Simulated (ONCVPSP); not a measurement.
# Pseudopotential generation for Hg: ONCV, PBE

Task: generate the file, and judge it by its errors in other configurations, its logarithmic derivatives, its ghosts and its cutoff.

The numbers are computed with ONCVPSP 4.0.1.1 (patched build) (PBE, scalar-relativistic, spin-unpolarised reference atom).

## 1. The atom and the settings

The settings as typed:

- element: mercury (Hg, Z = 80)
- type: optimised norm-conserving Vanderbilt (ONCV)
- frozen core: [Kr] 4d10
- valence charge: 34
- reference configuration: 4f14 5s2 5p6 5d10 6s2
- partial waves: 5s+6s: rc 1.60 bohr, ncon 3, nbas 7, qcut 8.3 1/bohr, 2 projectors; 5p: rc 1.25 bohr, ncon 4, nbas 7, qcut 12.6 1/bohr, 2 projectors, debl 3.2 Ha; 5d: rc 1.45 bohr, ncon 3, nbas 6, qcut 6.7 1/bohr, 2 projectors, debl 3.5 Ha; 4f: rc 0.50 bohr, ncon 5, nbas 10, qcut 29.9 1/bohr, 2 projectors, debl 2.8 Ha
- local potential: polynomial inside 0.40 bohr (lpopt 5, dvloc0 2 Ha)
- core correction: Teter function, fcfact 3, rcfact 1.75

The outer shells as boxes (Hund's rule for the drawing; the calculation is spin-unpolarised):

```
[Kr] core
4d [↑↓][↑↓][↑↓][↑↓][↑↓]
4f [↑↓][↑↓][↑↓][↑↓][↑↓][↑↓][↑↓]
5s [↑↓]
5p [↑↓][↑↓][↑↓]
5d [↑↓][↑↓][↑↓][↑↓][↑↓]
6s [↑↓]
```

An earlier all-electron run gives the scale for the radii.

All-electron outer shells of the reference configuration (PBE, scalar-relativistic, ld1.x):

```json
{"shell": "4d", "level (eV)": "-348.74", "outermost node (bohr)": "0.20", "outermost maximum (bohr)": "0.40"}
{"shell": "5s", "level (eV)": "-118.18", "outermost node (bohr)": "0.47", "outermost maximum (bohr)": "0.82"}
{"shell": "4f", "level (eV)": "-95.89", "outermost node (bohr)": "–", "outermost maximum (bohr)": "0.37"}
{"shell": "5p", "level (eV)": "-66.52", "outermost node (bohr)": "0.51", "outermost maximum (bohr)": "0.93"}
{"shell": "5d", "level (eV)": "-9.86", "outermost node (bohr)": "0.55", "outermost maximum (bohr)": "1.17"}
{"shell": "6s", "level (eV)": "-6.82", "outermost node (bohr)": "1.08", "outermost maximum (bohr)": "2.21"}
{"shell": "6p", "level (eV)": "-1.05", "outermost node (bohr)": "1.28", "outermost maximum (bohr)": "3.34"}
```

## 2. Generation

Hg.dat

```
# ATOM AND REFERENCE CONFIGURATION
# atsym  z   nc   nv     iexc    psfile
  Hg 80.00    9    5        4      upf
#
#   n    l    f
    1    0    2.00
    2    0    2.00
    2    1    6.00
    3    0    2.00
    3    1    6.00
    3    2   10.00
    4    0    2.00
    4    1    6.00
    4    2   10.00
    4    3   14.00
    5    0    2.00
    5    1    6.00
    5    2   10.00
    6    0    2.00
#
# PSEUDOPOTENTIAL AND OPTIMIZATION
# lmax
    3
#
#   l,   rc,      ep,       ncon, nbas, qcut
    0    1.60    0.00    3    7    8.30
    1    1.25    0.00    4    7   12.60
    2    1.45    0.00    3    6    6.70
    3    0.50    0.00    5   10   29.90
#
# LOCAL POTENTIAL
# lloc, lpopt,  rc(5),   dvloc0
    4    5    0.40    2.00
#
# VANDERBILT-KLEINMAN-BYLANDER PROJECTORs
# l, nproj, debl
    0    2    2.90
    1    2    3.20
    2    2    3.50
    3    2    2.80
#
# MODEL CORE CHARGE
# icmod, fcfact, rcfact
    3    3.00    1.75
#
# LOG DERIVATIVE ANALYSIS
# epsh1, epsh2, depsh
   -6.00    5.00    0.04
#
# OUTPUT GRID
# rlmax, drl
    6.00    0.01
#
# TEST CONFIGURATIONS
# ncnf
    4
# nvcnf
#   n    l    f
    5
    4    3   14.00
    5    0    2.00
    5    1    6.00
    5    2   10.00
    6    0    1.00
#
    5
    4    3   14.00
    5    0    2.00
    5    1    6.00
    5    2   10.00
    6    0    0.00
#
    5
    4    3   14.00
    5    0    2.00
    5    1    6.00
    5    2    9.00
    6    0    0.00
#
    6
    4    3   14.00
    5    0    2.00
    5    1    6.00
    5    2   10.00
    6    0    0.00
    6    1    2.00
#
```

The run is started by

```sh
$ oncvpsp.x < Hg.dat > Hg.out
```

What the program wrote to Hg.out (without the consistency checks and plot data):

```text
ONCVPSP  (Optimized Norm-Conservinng Vanderbilt PSeudopotential)
scalar-relativistic version 4.0.1.1, modified

#   n    l    f        energy (Ha)
    1    0    2.00    -3.0571099E+03
    2    0    2.00    -5.4180786E+02
    2    1    6.00    -4.6712143E+02
    3    0    2.00    -1.2857234E+02
    3    1    6.00    -1.0699901E+02
    3    2   10.00    -8.4329248E+01
    4    0    2.00    -2.8269624E+01
    4    1    6.00    -2.1198520E+01
    4    2   10.00    -1.2816109E+01
    4    3   14.00    -3.5237947E+00
    5    0    2.00    -4.3431259E+00
    5    1    6.00    -2.4444131E+00
    5    2   10.00    -3.6236400E-01
    6    0    2.00    -2.5051602E-01

Reference configufation results
  iterations    27
  all-electron total energy (Ha)   -1.96227115D+04

Begin loop to  construct optimized pseudo wave functions
and semi-local pseudopoentials for all angular momenta

Calculating optimized projector #   1

 for l=   0

    Fraction of norm inside rc  0.979096
    Optimizing pswf for qcut=   8.31 a_B^-1,  ecut=  34.53 Ha
    Residual kinetic energy error=  9.02D-07 Ha

    Energy error per electron        Cutoff
         Ha          eV             Ha
         0.01000     0.27211       17.22
         0.00100     0.02721       23.02
         0.00010     0.00272       27.35
         0.00001     0.00027       30.62

Calculating optimized projector #   2

 for l=   0

    Fraction of norm inside rc  0.098621
    Optimizing pswf for qcut=   8.31 a_B^-1,  ecut=  34.53 Ha
    Residual kinetic energy error=  9.65D-07 Ha

    Energy error per electron        Cutoff
         Ha          eV             Ha
         0.01000     0.27211       14.19
         0.00100     0.02721       22.04
         0.00010     0.00272       27.16
         0.00001     0.00027       30.91

   Wellstate for l =  1  n =  7
     eigenvalue =   0.7556
     asymptotic potential =   1.2556
     half-point radius =  5.2082

Calculating optimized projector #   1

 for l=   1

    Fraction of norm inside rc  0.756377
    Optimizing pswf for qcut=  12.59 a_B^-1,  ecut=  79.27 Ha
    Residual kinetic energy error=  2.25D-07 Ha

    Energy error per electron        Cutoff
         Ha          eV             Ha
         0.01000     0.27211       38.76
         0.00100     0.02721       49.54
         0.00010     0.00272       58.12
         0.00001     0.00027       65.35

Calculating optimized projector #   2

 for l=   1

    Fraction of norm inside rc  0.029300
    Optimizing pswf for qcut=  12.59 a_B^-1,  ecut=  79.27 Ha
    Residual kinetic energy error=  9.01D-09 Ha

    Energy error per electron        Cutoff
         Ha          eV             Ha
         0.01000     0.27211       26.26
         0.00100     0.02721       40.90
         0.00010     0.00272       51.53
         0.00001     0.00027       60.20

   Wellstate for l =  2  n =  7
     eigenvalue =   3.1376
     asymptotic potential =   3.6376
     half-point radius =  3.1119

Calculating optimized projector #   1

 for l=   2

    Fraction of norm inside rc  0.552799
    Optimizing pswf for qcut=   6.70 a_B^-1,  ecut=  22.45 Ha
    Residual kinetic energy error=  3.86D-04 Ha

    Energy error per electron        Cutoff
         Ha          eV             Ha
         0.01000     0.27211       16.65
         0.00100     0.02721       20.79
         0.00010     0.00272       33.37
         0.00001     0.00027       61.88

Calculating optimized projector #   2

 for l=   2

    Fraction of norm inside rc  0.080202
    Optimizing pswf for qcut=   6.70 a_B^-1,  ecut=  22.45 Ha
    Residual kinetic energy error=  7.69D-04 Ha

    Energy error per electron        Cutoff
         Ha          eV             Ha
         0.01000     0.27211       17.43
         0.00100     0.02721       21.91
         0.00010     0.00272       30.31
         0.00001     0.00027       53.96

WARNING wellstate: negative energy specified for n= 5 l=  3
WARNING scattering state with energy  0.25000000
WARNING will be used for the first projector

   Wellstate for l =  3  n =  5
     eigenvalue =   0.2500
     asymptotic potential =   0.7500
     half-point radius = 12.6668

Calculating optimized projector #   1

 for l=   3

    Fraction of norm inside rc  0.613140
    Optimizing pswf for qcut=  29.86 a_B^-1,  ecut= 445.84 Ha
    Residual kinetic energy error=  1.79D-03 Ha

    Energy error per electron        Cutoff
         Ha          eV             Ha
         0.01000     0.27211      400.53
         0.00100     0.02721      559.33
         0.00010     0.00272     1577.86
         0.00001     0.00027     1758.44

Calculating optimized projector #   2

 for l=   3

    Fraction of norm inside rc  0.000036
    Optimizing pswf for qcut=  29.86 a_B^-1,  ecut= 445.84 Ha
    Residual kinetic energy error=  1.60D-07 Ha

    Energy error per electron        Cutoff
         Ha          eV             Ha
         0.01000     0.27211        0.86
         0.00100     0.02721      116.58
         0.00010     0.00272      245.51
         0.00001     0.00027      336.97

Construct Vanderbilt / Kleinmman-Bylander projectors

B matrix Hermiticity error, ll=   0
   1   2    7.8030E-04

  Orthonormal projector coefficients  6.2978E+01  2.6077E+00

B matrix Hermiticity error, ll=   1
   1   2   -4.3971E-04

  Orthonormal projector coefficients  3.6132E+01  2.4786E+00

B matrix Hermiticity error, ll=   2
   1   2   -5.1309E-04

  Orthonormal projector coefficients  2.4414E+01  1.6832E+00

B matrix Hermiticity error, ll=   3
   1   2    5.2641E-05

  Orthonormal projector coefficients -7.0502E+01 -2.2693E+01

Model core correction analysis
  based on d2Exc/dn_idn_j

d2excae - all-electron derivatives

   -3.153815D-02   -1.118541D-02   -7.564606D-03   -3.143190D-03
   -8.528043D-04
   -1.118531D-02   -3.048570D-02   -2.609479D-02   -1.356542D-02
   -1.624263D-03
   -7.564559D-03   -2.609486D-02   -2.536916D-02   -1.646590D-02
   -2.257584D-03
   -3.143185D-03   -1.356550D-02   -1.646596D-02   -1.750156D-02
   -8.988719D-03
   -8.528048D-04   -1.624231D-03   -2.257425D-03   -8.987934D-03
   -2.359417D-02

d2excps - pseudofunction derivatives with no core correction

   -6.107468D-02   -2.192194D-02   -8.819960D-03   -3.276880D-03
   -1.706436D-03
   -2.192208D-02   -2.725129D-02   -2.469290D-02   -1.309530D-02
   -1.564999D-03
   -8.819924D-03   -2.469283D-02   -2.732215D-02   -1.734746D-02
   -2.168949D-03
   -3.276890D-03   -1.309534D-02   -1.734755D-02   -1.780494D-02
   -8.990852D-03
   -1.706458D-03   -1.564983D-03   -2.168791D-03   -8.990066D-03
   -2.358718D-02

rms 2nd derivative error    6.716906E-03

rmatch, rhocmatch    0.5797   73.4562

Teter function model core charge with specified parameters

d2excps - pseudofunction derivatives with core correction

   -4.398388D-02   -1.471473D-02   -6.018609D-03   -2.373595D-03
   -1.131315D-03
   -1.471477D-02   -1.944833D-02   -1.863054D-02   -1.086282D-02
   -1.163674D-03
   -6.018591D-03   -1.863048D-02   -2.178058D-02   -1.518899D-02
   -1.943033D-03
   -2.373590D-03   -1.086279D-02   -1.518899D-02   -1.691520D-02
   -8.929165D-03
   -1.131318D-03   -1.163629D-03   -1.942874D-03   -8.928378D-03
   -2.355137D-02

rms 2nd derivative error    4.246916E-03

Pseudoatom total energy -626.639335

Diagnostic tests using Vanderbilt-Kleinman-Bylander pseudopotentials
  1 or more projectors used as specified by nproj input data

   l    rcore       rmatch      e in        delta e   norm test  slope test

   0   1.6027872   1.6514513  -4.3431259  -0.0000056   1.0001132   1.0000832
   0   1.6027872   1.6514513  -0.2505160   0.0000088   1.0000459   1.0000096

   1   1.2541765   1.2922560  -2.4444131  -0.0000229   1.0002360   1.0002680
   1   1.2541765   1.2922560   0.7555870   0.0000358   1.0006330   1.0006330

   2   1.4564923   1.5007145  -0.3623640  -0.0000118   1.0001318   1.0001245
   2   1.4564923   1.5007145   3.1376360   0.0000937   1.0004726   1.0004726

   3   0.5021895   0.5174370  -3.5237947   0.0005674   1.0009365   1.0004129
   3   0.5021895   0.5174370   0.2500000  -0.0013945   1.0017427   1.0017427

 Testing for bound ghosts
   n   l    E NL Schr. Eq   E Basis Diag.   E Cutoff

       0                      -74.423277     74.53  WARNING - GHOST(-)
   1   0       -4.343132       -4.343087     74.53
       0                       -2.694843     74.53  WARNING - GHOST(-)
   2   0       -0.250507       -0.214206     74.53

       1                      -47.168571    141.69  WARNING - GHOST(-)
   2   1       -2.444436       -2.444351    141.69

       2                       -6.579601     86.64  WARNING - GHOST(-)
   3   2       -0.362376       -0.357763     86.64

   4   3       -3.523227       -3.496783   2419.95

 Testing for highly-localized positive-energy ghosts
       l    <radius>/rc     E Basis Diag.   E Cutoff

Test configuration 0

   n   l     f        eae           eps        diff
   1   0  2.0000-3057.10986604
   2   0  2.0000 -541.80785834
   2   1  6.0000 -467.12143130
   3   0  2.0000 -128.57233851
   3   1  6.0000 -106.99900870
   3   2 10.0000  -84.32924789
   4   0  2.0000  -28.26962435
   4   1  6.0000  -21.19851959
   4   2 10.0000  -12.81610892
   4   3 14.0000   -3.52379465   -3.52322723    5.67D-04
   5   0  2.0000   -4.34312593   -4.34313154   -5.61D-06
   5   1  6.0000   -2.44441305   -2.44443594   -2.29D-05
   5   2 10.0000   -0.36236400   -0.36237579   -1.18D-05
   6   0  2.0000   -0.25051602   -0.25050727    8.76D-06

    Total energies and differences
      AE_ref= -1.96227115D+04  AE_tst= -1.96227115D+04  dif=  0.00D+00
      PS_ref= -6.26639335D+02  PS_tst= -6.26639335D+02  dif=  1.14D-12
      PSP excitation error= -1.14D-12

Test configuration 1

   n   l     f        eae           eps        diff
   1   0  2.0000-3057.44386625
   2   0  2.0000 -542.13923203
   2   1  6.0000 -467.45285296
   3   0  2.0000 -128.90426274
   3   1  6.0000 -107.33094002
   3   2 10.0000  -84.66095667
   4   0  2.0000  -28.60197174
   4   1  6.0000  -21.53085126
   4   2 10.0000  -13.14835009
   4   3 14.0000   -3.85607981   -3.86016983   -4.09D-03
   5   0  2.0000   -4.67663312   -4.67786313   -1.23D-03
   5   1  6.0000   -2.77914496   -2.77924846   -1.04D-04
   5   2 10.0000   -0.69244221   -0.69237650    6.57D-05
   6   0  1.0000   -0.54069072   -0.54084216   -1.51D-04

    Total energies and differences
      AE_ref= -1.96227115D+04  AE_tst= -1.96223187D+04  dif=  3.93D-01
      PS_ref= -6.26639335D+02  PS_tst= -6.26246356D+02  dif=  3.93D-01
      PSP excitation error= -2.03D-04

Test configuration 2

   n   l     f        eae           eps        diff
   1   0  2.0000-3057.81905312
   2   0  2.0000 -542.51082880
   2   1  6.0000 -467.82452372
   3   0  2.0000 -129.27630691
   3   1  6.0000 -107.70299208
   3   2 10.0000  -85.03275087
   4   0  2.0000  -28.97435392
   4   1  6.0000  -21.90318656
   4   2 10.0000  -13.52053633
   4   3 14.0000   -4.22823572   -4.23856526   -1.03D-02
   5   0  2.0000   -5.04935027   -5.05238085   -3.03D-03
   5   1  6.0000   -3.15256313   -3.15285247   -2.89D-04
   5   2 10.0000   -1.05771192   -1.05761374    9.82D-05

    Total energies and differences
      AE_ref= -1.96227115D+04  AE_tst= -1.96216214D+04  dif=  1.09D+00
      PS_ref= -6.26639335D+02  PS_tst= -6.25548469D+02  dif=  1.09D+00
      PSP excitation error= -7.53D-04

Test configuration 3

   n   l     f        eae           eps        diff
   1   0  2.0000-3058.38430857
   2   0  2.0000 -543.07789026
   2   1  6.0000 -468.39159278
   3   0  2.0000 -129.84095612
   3   1  6.0000 -108.26762353
   3   2 10.0000  -85.59784889
   4   0  2.0000  -29.53717488
   4   1  6.0000  -22.46585018
   4   2 10.0000  -14.08309019
   4   3 14.0000   -4.79008108   -4.79713317   -7.05D-03
   5   0  2.0000   -5.60160813   -5.60441485   -2.81D-03
   5   1  6.0000   -3.69512929   -3.69535283   -2.24D-04
   5   2  9.0000   -1.56104635   -1.56096884    7.75D-05

    Total energies and differences
      AE_ref= -1.96227115D+04  AE_tst= -1.96203158D+04  dif=  2.40D+00
      PS_ref= -6.26639335D+02  PS_tst= -6.24242673D+02  dif=  2.40D+00
      PSP excitation error= -9.77D-04

Test configuration 4

   n   l     f        eae           eps        diff
   1   0  2.0000-3057.26246154
   2   0  2.0000 -541.95733745
   2   1  6.0000 -467.27085345
   3   0  2.0000 -128.72292497
   3   1  6.0000 -107.14958822
   3   2 10.0000  -84.47953976
   4   0  2.0000  -28.42089826
   4   1  6.0000  -21.34974993
   4   2 10.0000  -12.96719957
   4   3 14.0000   -3.67494870   -3.68431017   -9.36D-03
   5   0  2.0000   -4.49584899   -4.49829964   -2.45D-03
   5   1  6.0000   -2.59811878   -2.59827634   -1.58D-04
   5   2 10.0000   -0.50779697   -0.50766060    1.36D-04
   6   1  2.0000   -0.10547267   -0.10548557   -1.29D-05

    Total energies and differences
      AE_ref= -1.96227115D+04  AE_tst= -1.96222493D+04  dif=  4.62D-01
      PS_ref= -6.26639335D+02  PS_tst= -6.26176783D+02  dif=  4.63D-01
      PSP excitation error= -3.90D-04
```

Run time: 11 s. Hardware: 1 thread of Neoverse-N1, shared host.

The projector energies used in the f channel were -3.524, 0.250 Ha; the program set a typed value aside.

All-electron and pseudo partial waves u(r) = r·R(r), from the program's wave files:

```csv
r (bohr),4f AE,4f PS
0.080,0.1500,0.0462
0.160,0.6979,0.4735
0.240,1.2045,1.1939
0.320,1.4489,1.5409
0.400,1.4676,1.4832
0.480,1.3557,1.3545
0.560,1.1876,1.1864
0.640,1.0068,1.0058
0.720,0.8357,0.8350
0.800,0.6841,0.6835
0.880,0.5545,0.5540
0.960,0.4462,0.4458
1.040,0.3573,0.3570
1.120,0.2850,0.2848
1.200,0.2268,0.2266
1.280,0.1802,0.1801
1.360,0.1430,0.1429
1.440,0.1135,0.1134
1.520,0.0900,0.0899
1.600,0.0714,0.0714
1.680,0.0567,0.0566
1.760,0.0450,0.0450
1.840,0.0358,0.0357
1.920,0.0284,0.0284
2.000,0.0226,0.0226
2.080,0.0180,0.0180
```

Densities times 4π (e/bohr³); a dash where the program caps the true core:

| r (bohr) | pseudo valence | true core | model core |
| --- | --- | --- | --- |
| 0.080 | 11.48 | – | 216.1 |
| 0.240 | 354.3 | 1014 | 184.5 |
| 0.400 | 203.8 | 351.9 | 133.8 |
| 0.560 | 80.43 | 90 | 81.53 |
| 0.720 | 40.99 | 15.79 | 40.96 |
| 0.880 | 26.45 | 2.491 | 16.42 |
| 1.040 | 17.41 | 0.3841 | 4.946 |
| 1.200 | 10.87 | 0.05954 | 0.9891 |
| 1.360 | 6.593 | 0.00937 | 0.09126 |
| 1.520 | 4.044 | 0.001497 | 2.106e-05 |
| 1.680 | 2.55 | 0.0002438 | 0.004651 |
| 1.840 | 1.659 | 4.035e-05 | 0.001858 |
| 2.000 | 1.112 | 6.79e-06 | 2.61e-05 |

## 3. The configuration tests of the same run

Excitation and ionisation energies from 4f14 5s2 5p6 5d10 6s2, with the error of the potential.

| valence configuration | charge | ΔE all-electron (eV) | error AE − PS (meV) |
| --- | --- | --- | --- |
| 4f14 5s2 5p6 5d10 6s1 | +1 | 10.688 | -5.5 |
| 4f14 5s2 5p6 5d10 6s0 | +2 | 29.663 | -20 |
| 4f14 5s2 5p6 5d9 6s0 | +3 | 65.190 | -27 |
| 4f14 5s2 5p6 5d10 6s0 6p2 | 0 | 12.576 | -11 |

## 4. Scattering by logarithmic derivatives

Taken from the files of the generation run. The phase is arctan(r·R′/R) of the radial function R, unwrapped, with energies in Ha. A pole is an energy at which the radial function vanishes at the test radius. The pseudo phase is shifted by a multiple of π to meet the all-electron one at the reference energy. Levels narrower than the energy grid can be missing from the poles. The last column is the largest difference on the grid between −0.5 and +0.5 Ha.

| channel | radius (bohr) | reference (Ha) | poles AE | poles PS | window around the reference with phases within 0.05 rad (Ha) | largest difference near zero (rad) |
| --- | --- | --- | --- | --- | --- | --- |
| s | 1.62 | -0.25 | -4.08 | -4.08, -2.68 | above -2.7 | 0.001 |
| p | 1.27 | -2.44 | 0.03 | 0.03 | the whole range | 0.000 |
| d | 1.47 | -0.36 | 1.82 | 1.82 | the whole range | 0.000 |
| f | 0.51 | -3.52 | none | none | the whole range | 0.000 |

Phases (rad) along the scan:

```
E (Ha)    s AE    s PS    p AE    p PS
 -5.96   1.240   4.381   1.004   1.004
 -5.40   1.135   4.276   0.867   0.867
 -4.84   0.576   3.714   0.629   0.629
 -4.28  -1.442   1.699   0.197   0.196
 -3.72  -1.685   1.456  -0.415  -0.415
 -3.16  -1.775   1.365  -0.896  -0.896
 -2.60  -1.843  -1.835  -1.166  -1.166
 -2.04  -1.916  -1.914  -1.320  -1.320
 -1.48  -2.010  -2.010  -1.418  -1.418
 -0.92  -2.156  -2.156  -1.487  -1.487
 -0.36  -2.417  -2.417  -1.540  -1.540
  0.20  -2.922  -2.922  -1.583  -1.583
  0.76  -3.608  -3.607  -1.620  -1.620
  1.32  -4.067  -4.065  -1.655  -1.655
  1.88  -4.302  -4.300  -1.689  -1.689
  2.44  -4.433  -4.431  -1.723  -1.724
  3.00  -4.515  -4.513  -1.761  -1.762
  3.56  -4.572  -4.570  -1.805  -1.806
  4.12  -4.615  -4.613  -1.858  -1.859
  4.68  -4.649  -4.647  -1.927  -1.929
```

## 5. Plane-wave cutoff and ghosts

From the same output: the cutoffs (Ha) at which the residual kinetic energy of the hardest occupied pseudo-wave falls to 1 and 0.1 mHa per electron are 559 Ha and 1578 Ha.

The program's own ghost test: GHOST(-) flagged for s at -2025.2 eV, s at -73.3 eV, p at -1283.5 eV, d at -179.0 eV; no localised positive-energy state flagged.

Cutoff (Ha) at which the first wave of each channel reaches a given error (Ha per electron):

```
  error     s     p     d       f
1.0e-02  17.2  38.8  16.7   400.5
3.2e-03  20.4  44.5  18.8   428.8
1.0e-03  23.0  49.5  20.8   559.3
3.2e-04  25.3  54.0  23.2  1160.0
1.0e-04  27.3  58.1  33.4  1577.9
3.2e-05  29.1  61.9  53.3  1682.9
1.0e-05  30.6  65.4  61.9  1758.4
```

## 6. Outcome

| quantity | value |
| --- | --- |
| cutoffs for 1 and 0.1 mHa per electron, occupied waves | 559 Ha and 1578 Ha |
| bound ghosts | s at -2025.16 eV, s at -73.33 eV, p at -1283.52 eV, d at -179.04 eV |
| GHOST(+) flags | none at low energy |
| largest miss of a reference level | 15 meV (4f) |
| largest test error (AE − PS) | -27 meV, for 4f14 5s2 5p6 5d9 6s0 |
| largest phase difference near zero energy, channels read | 0.001 rad |
| rms error of d²Exc/dn², without and with the model core | 6.72 and 4.25 mHa |
| projector energies reset by the program | f: -3.524, 0.250 Ha |

In words: A bound ghost (s, p, d) makes it unfit for use: electrons can fall into a state that the atom doesn't have. By total energies transferability is fair: the largest error is 27 meV on 65.2 eV, for 4f14 5s2 5p6 5d9 6s0. That test lies far up in energy; among those under 40 eV, nearer to bonding, the largest error is 20 meV. The potential is very hard: the looser tolerance needs 559 Ha. The tighter tolerance needs 1578 Ha, and converged work needs a cutoff nearer that. At the looser tolerance the 4f wave is the slowest; 5p needs 50 Ha. Near zero energy the phases of the channels with partial waves agree within 0.001 rad. The pseudo curves have a pole with no partner nearby in the atom's: s at -2.68 Ha. All of this concerns the isolated atom, not yet a solid.
